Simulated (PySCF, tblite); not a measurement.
# C₁₂H₂₆CsO₆Si+: electronic excitations, NMR shifts, part 2 of 2

tblite 0.8.0 and PySCF 2.14.0. Atoms count from 0. Earlier steps stand in the parts before.

## (4) NMR shifts: GIAO OPBE/pcSseg-1 Cs:def2-SVP

Job settings and geometry (Å):

```
{"job": {"kind": "nmr", "basis": {"default": "pcSseg-1", "Cs": "def2-SVP"}, "pop": false, "xc": "OPBE"}, "charge": 1, "multiplicity": 1}
C      1.943432     0.952044    -2.011113
Si     2.526582     0.020228    -0.469315
C      4.401687    -0.248375    -0.372383
O      1.955107     0.651982     0.947147
C      2.194072     1.925248     1.482203
C      1.226322     2.947328     0.899073
O     -0.089499     2.482478     1.113203
C     -1.059653     3.305267     0.503956
C     -2.412553     2.622288     0.602140
O     -2.366313     1.434780    -0.159934
C     -3.611725     0.773427    -0.221897
C     -3.387169    -0.615696    -0.793398
O     -2.671292    -1.358041     0.168997
C     -2.406787    -2.688721    -0.221950
C     -1.616462    -3.343299     0.908393
O     -0.335646    -2.768537     1.062027
C      0.664249    -3.388254     0.273765
C      1.893370    -2.495853     0.246904
O      1.631552    -1.355723    -0.531520
Cs    -0.481982    -0.150452     0.694924
H      2.452351     1.905839    -2.101392
H      0.872858     1.141506    -2.000033
H      2.165913     0.388164    -2.911018
H      4.754767    -0.909466    -1.156575
H      4.953437     0.681002    -0.467096
H      4.676538    -0.693627     0.580136
H      2.043383     1.863015     2.563523
H      3.218745     2.251462     1.286711
H      1.380953     3.920997     1.382977
H      1.415993     3.059008    -0.176718
H     -0.814198     3.461829    -0.555439
H     -1.106189     4.284262     0.999294
H     -2.633812     2.393216     1.653837
H     -3.186668     3.298163     0.217909
H     -4.043982     0.673659     0.782644
H     -4.313986     1.330370    -0.855325
H     -2.817847    -0.540213    -1.730944
H     -4.354976    -1.087094    -1.007672
H     -3.344206    -3.237343    -0.382876
H     -1.829987    -2.704193    -1.157301
H     -1.545583    -4.421872     0.739104
H     -2.152878    -3.168005     1.844246
H      0.934006    -4.361052     0.705398
H      0.320789    -3.538868    -0.755871
H      2.727263    -3.053576    -0.189129
H      2.156178    -2.217786     1.271138
```

Method: GIAO OPBE/pcSseg-1 Cs:def2-SVP NMR shielding, scalar relativity only through core potentials, gas phase.

Output:

```text
start: PBE on a coarse grid of 154616 points
cycle   1  E = -1231.6939860614  dE = -7.603e-02  |g| = 1.925e+00  |ddm| = 6.362e+00
cycle   2  E = -1227.6506450829  dE =  4.043e+00  |g| = 4.822e+00  |ddm| = 9.253e+00
cycle   3  E = -1232.3962737234  dE = -4.746e+00  |g| = 4.315e-01  |ddm| = 8.104e+00
cycle   4  E = -1232.4166173381  dE = -2.034e-02  |g| = 3.308e-01  |ddm| = 6.826e-01
cycle   5  E = -1232.4413153444  dE = -2.470e-02  |g| = 6.530e-02  |ddm| = 2.808e-01
cycle   6  E = -1232.4419363231  dE = -6.210e-04  |g| = 3.407e-02  |ddm| = 7.366e-02
cycle   7  E = -1232.4421423570  dE = -2.060e-04  |g| = 4.105e-03  |ddm| = 3.041e-02
final grid: 323320 points
cycle   8  E = -1233.2383288272  dE = -2.578e-02  |g| = 4.831e-02  |ddm| = 5.022e-01
cycle   9  E = -1233.2383541377  dE = -2.531e-05  |g| = 4.338e-02  |ddm| = 1.416e-01
cycle  10  E = -1233.2387793122  dE = -4.252e-04  |g| = 1.507e-02  |ddm| = 6.641e-02
cycle  11  E = -1233.2388207490  dE = -4.144e-05  |g| = 6.414e-03  |ddm| = 1.754e-02
cycle  12  E = -1233.2388268499  dE = -6.101e-06  |g| = 1.252e-03  |ddm| = 5.431e-03
cycle  13  E = -1233.2388284179  dE = -1.568e-06  |g| = 2.673e-04  |ddm| = 1.048e-03
cycle  14  E = -1233.2388288936  dE = -4.757e-07  |g| = 1.147e-04  |ddm| = 3.931e-04
cycle  15  E = -1233.2388278551  dE =  1.038e-06  |g| = 4.698e-05  |ddm| = 1.396e-04
converged SCF energy = -1233.2388278551

GIAO shielding tensors (ppm)
atom      isotropic    diamagn.    paramagn.     s11        s22        s33       span
  0 C      184.782     263.187     -78.405    178.444    182.567    193.334     14.890
  1 Si     350.969     889.823    -538.854    321.632    342.176    389.098     67.466
  2 C      190.553     256.577     -66.024    180.589    190.031    201.038     20.449
  3 O      248.394     415.537    -167.143    187.284    271.204    286.693     99.409
  4 C      124.059     243.566    -119.507     93.718    118.668    159.791     66.073
  5 C      113.105     250.747    -137.642     85.020    100.345    153.950     68.930
  6 O      269.014     411.356    -142.342    236.040    274.770    296.233     60.193
  7 C      114.408     246.939    -132.531     87.568    100.205    155.450     67.882
  8 C      115.996     248.038    -132.041     85.825    103.895    158.269     72.443
  9 O      264.292     414.922    -150.630    230.761    271.245    290.869     60.108
 10 C      114.692     245.643    -130.951     86.399    102.403    155.274     68.875
 11 C      116.284     251.235    -134.951     88.834    103.105    156.914     68.080
 12 O      257.219     412.219    -155.000    227.347    263.743    280.568     53.221
 13 C      118.675     251.268    -132.593     88.202    104.460    163.364     75.162
 14 C      115.721     245.285    -129.564     88.238    102.671    156.254     68.016
 15 O      275.699     410.001    -134.301    249.486    264.372    313.240     63.755
 16 C      115.323     249.013    -133.690     82.255    112.747    150.968     68.713
 17 C      123.698     246.580    -122.882     96.722    116.528    157.843     61.121
 18 O      254.795     412.839    -158.044    200.951    271.363    292.071     91.119
 19 Cs         nan         nan         nan        nan        nan        nan        nan
 20 H       31.514      32.764      -1.251     27.701     28.853     37.986     10.285
 21 H       31.429      41.494     -10.064     26.634     30.962     36.691     10.057
 22 H       31.002      33.287      -2.285     26.875     27.706     38.424     11.549
 23 H       31.304      28.803       2.501     26.700     28.476     38.736     12.035
 24 H       31.111      28.565       2.546     26.299     28.985     38.047     11.748
 25 H       31.244      30.325       0.919     26.464     29.296     37.971     11.507
 26 H       27.276      31.239      -3.963     22.275     25.630     33.924     11.648
 27 H       27.671      29.468      -1.798     21.803     27.492     33.718     11.914
 28 H       27.874      28.403      -0.528     23.182     26.464     33.977     10.795
 29 H       28.036      34.771      -6.735     24.097     28.164     31.848      7.751
 30 H       27.877      32.728      -4.851     24.318     26.677     32.637      8.319
 31 H       27.674      27.165       0.509     22.709     26.193     34.119     11.410
 32 H       27.697      32.713      -5.016     23.953     25.980     33.156      9.203
 33 H       27.825      27.260       0.565     22.810     26.612     34.053     11.243
 34 H       27.794      31.033      -3.240     23.186     26.927     33.268     10.082
 35 H       27.607      27.505       0.101     22.503     26.224     34.093     11.590
 36 H       27.807      35.000      -7.194     24.996     26.127     32.297      7.301
 37 H       27.825      28.120      -0.295     22.956     26.463     34.057     11.101
 38 H       28.071      28.354      -0.283     22.867     26.694     34.653     11.786
 39 H       27.718      34.551      -6.834     23.972     27.435     31.747      7.776
 40 H       27.957      27.352       0.605     22.483     27.076     34.312     11.829
 41 H       27.158      30.842      -3.684     22.498     25.590     33.386     10.888
 42 H       27.826      27.851      -0.025     22.486     26.623     34.368     11.882
 43 H       27.830      33.149      -5.319     23.733     27.276     32.480      8.748
 44 H       27.544      28.824      -1.280     21.084     27.654     33.894     12.810
 45 H       27.339      33.582      -6.243     22.430     27.119     32.469     10.039
```

It took 64 s on 2 threads of Arm Neoverse N1, shared host; peak memory 1.4 GiB.

The references, computed at this level on geometries of the same kind, shield at (ppm): ¹H TMS 31.67, ¹³C TMS 187.5, ²⁹Si TMS 356.5, ¹⁷O H2O 333.6. Their shielding less the atom's gives the shift. The references are single molecules in the gas phase, so shifts against H2O, NH3, PH3, H3PO4 or CFCl3 are not on the usual liquid scales and can be off by tens of ppm. Atoms listed in one row are averaged.

```
                       atoms                               environment  σ (ppm)  δ (ppm)
                     C5, C16                                              114.2     73.3
                     C7, C14                                              115.1     72.4
                    C10, C11                                              115.5     72.0
                     C8, C13                                              117.3     70.2
                     C4, C17                                              123.9     63.6
                      C0, C2                methyl carbon bonded to Si    187.7     -0.2
          H26, H27, H44, H45                                              27.46     4.21
          H30, H31, H40, H41                                              27.67     4.01
          H34, H35, H36, H37                                              27.76     3.91
          H32, H33, H38, H39                                              27.83     3.84
          H28, H29, H42, H43                                              27.89     3.78
H20, H21, H22, H23, H24, H25  hydrogen on a methyl carbon bonded to Si    31.27     0.40
                         Si1                                              351.0      5.5
                     O3, O18                                              251.6     82.0
                     O9, O12                                              260.8     72.9
                     O6, O15                                              272.4     61.3
```

Atoms past Kr carry core potentials, so their printed shieldings have no meaning and are left out of the table.

## (5) Outcome

The summary covers parts 1 to 2.

```
                                                                        quantity                                   value
                                                  lowest singlet (PBE0/def2-SVP)             6.92 eV (179 nm), f = 0.013
                                        brightest single state of those computed             state 6, 7.39 eV, f = 0.029
                                                                  lowest triplet                                 6.86 eV
                                               vertical electron affinity (ΔSCF)                                 2.00 eV
¹³C shifts against TMS (OPBE/def2-SVP+pcSseg-1, means over atoms taken as alike)  73.3, 72.4, 72.0, 70.2, 63.6, -0.2 ppm
 ¹H shifts against TMS (OPBE/def2-SVP+pcSseg-1, means over atoms taken as alike)  4.21, 4.01, 3.91, 3.84, 3.78, 0.40 ppm
                                ²⁹Si shifts against TMS (OPBE/def2-SVP+pcSseg-1)                                 5.5 ppm
¹⁷O shifts against H2O (OPBE/def2-SVP+pcSseg-1, means over atoms taken as alike)                    82.0, 72.9, 61.3 ppm
```

**Reading.** The first singlet state (HOMO→LUMO 0.93) lies at 6.92 eV and is weak; of the 8 states computed, the strongest absorption comes from state 6 at 7.39 eV. The lowest triplet lies 0.06 eV below the lowest singlet (triplets in Tamm-Dancoff, singlets in full TDDFT). Spin-orbit coupling, left out, mixes singlets and triplets in elements this heavy. The basis of PBE0/def2-SVP has no diffuse functions, so Rydberg states are missing and the high states are unreliable. At OPBE/def2-SVP+pcSseg-1: The widest tensor belongs to O3, O18: span 95 ppm, with a paramagnetic part of -163 ppm.
